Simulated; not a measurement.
# U-revPBE/def2-TZVPP run of CH2N (SMILES C=[N])

What is the electronic atomisation energy of CH2N at U-revPBE/def2-TZVPP? 

Program for the calculation: unnamed code.

50 further runs of the same task are left out: 50 set aside as unsound or not needed.

**1. Starting point**

The species is CH2N (4 atoms), meant as a doublet with charge 0. As SMILES, `C=[N]`. The coordinates come from a PBE0-D4/def2-TZVP relaxation.

Bond lengths: C1–N2 1.237 Å, C1–H3 1.099 Å, C1–H4 1.099 Å. Angles: N2–C1–H3 121.4°, N2–C1–H4 121.4°, H3–C1–H4 117.1°.

**2. A single-point energy at U-revPBE/def2-TZVPP**

Contents of input.yaml:

```yaml
crystal:
  periodic: [false, false, false]
  atoms:
    - {symbol: C, position_ang: [-0.013600, -0.011010, -0.014470]}
    - {symbol: N, position_ang: [0.727340, 0.588370, 0.773760]}
    - {symbol: H, position_ang: [-0.870960, 0.487800, -0.486820]}
    - {symbol: H, position_ang: [0.157230, -1.065160, -0.272460]}
basis:
  gaussian: {orbitals: def2-TZVPP}
magnetization: {spin_polarized: true, initial_magnetization: 1}
hamiltonian: {xc: {name: revPBE}}
accuracy: high
output: {orbitals: {seedname: orbitals}}
```

Run with:

```
$ dft run input.yaml --threads 1 --pin off --max-ram 3480MiB --events-out events.jsonl --progress --plain --runs-dir runs
```

Standard output:

```text
Warning: RAYON_NUM_THREADS=1 ignored (pool sized by the plan → 1); use --threads N
Functional definition: revPBE
  name "revPBE"
  parameter kappa = 1.245
  parameter beta = 0.06672455060314922
  exchange = pbe_x(kappa = kappa, mu = beta*pi^2/3)
  correlation = pbe_c(beta = beta)
1485 factors; integrals over basis functions are off by at most 3.7e-9 eV
mean field evaluation 1: about -2553.7487 eV, gradient 2.9e1 eV
mean field evaluation 2: about -2550.4523 eV, gradient 3.8e1 eV
mean field evaluation 4: about -2557.6920 eV, gradient 3.7e0 eV
mean field evaluation 8: about -2557.7501 eV, gradient 7.3e-2 eV
mean field evaluation 16: about -2557.7502 eV, gradient 6.8e-6 eV
mean field -2557.75023131 eV, -93.9955872953 hartree, gradient 7.7e-8 eV, S^2 0.757249; 0 other end points of the search recorded, 0 dependent functions left out
reference -2557.75023451 eV, -93.9955874128 hartree; 8, 7 occupied and 82, 83 virtual orbitals, 1485 factors
Total energy: -2557.75023451 eV, -93.9955874128 hartree
```

Wall time 3.3 s (1 thread of Arm Neoverse V2, shared host); peak memory 0.19 GiB.

**3. The C atom, same level**

Contents of run.yaml:

```yaml
crystal:
  periodic: [false, false, false]
  atoms:
    - {symbol: C, position_ang: [0.000000, 0.000000, 0.000000]}
basis:
  gaussian: {orbitals: def2-TZVPP}
total_charge: 0
magnetization: {spin_polarized: true, initial_magnetization: 2}
hamiltonian: {xc: {name: revPBE}}
accuracy: high
```

Run the same way, it converges to -37.84560 Eh (log not shown).

**4. The H atom, same level**

Contents of run.yaml:

```yaml
basis:
  gaussian:
    orbitals: def2-TZVPP
crystal:
  periodic: [false, false, false]
  atoms:
    - {symbol: H, position_ang: [0.000000, 0.000000, 0.000000]}
magnetization:
  spin_polarized: true
  initial_magnetization: 1
hamiltonian:
  xc: {name: revPBE}
accuracy: high
```

Run the same way, it converges to -0.50412 Eh (log not shown).

**5. The N atom at the same level**

Contents of molecule.yaml:

```yaml
crystal:
  periodic: [false, false, false]
  atoms:
    - symbol: N
      position_ang: [0.000000, 0.000000, 0.000000]
basis:
  gaussian: {orbitals: def2-TZVPP}
magnetization: {spin_polarized: true, initial_magnetization: 3}
hamiltonian: {xc: {name: revPBE}}
accuracy: high
```

Run the same way, it converges to -54.58772 Eh (log not shown).

**6. What came out**

At U-revPBE/def2-TZVPP:

| quantity | value |
| --- | --- |
| molecule: total energy | -93.99559 Eh |
| molecule: HOMO energy (highest over α and β) | -6.07 eV |
| molecule: LUMO energy (lowest over α and β) | -3.71 eV |
| molecule: ⟨S²⟩ | 0.757 |
| C atom: total energy | -37.84560 Eh |
| C atom: ⟨S²⟩ | 2.003 |
| H atom: total energy | -0.50412 Eh |
| H atom: ⟨S²⟩ | 0.750 |
| N atom: total energy | -54.58772 Eh |
| N atom: ⟨S²⟩ | 3.753 |
| electronic atomisation energy | 15.076 eV |

**Reading.** Taking the molecule apart into free atoms costs 15.08 eV (1455 kJ/mol), before zero-point energy and without spin-orbit coupling.
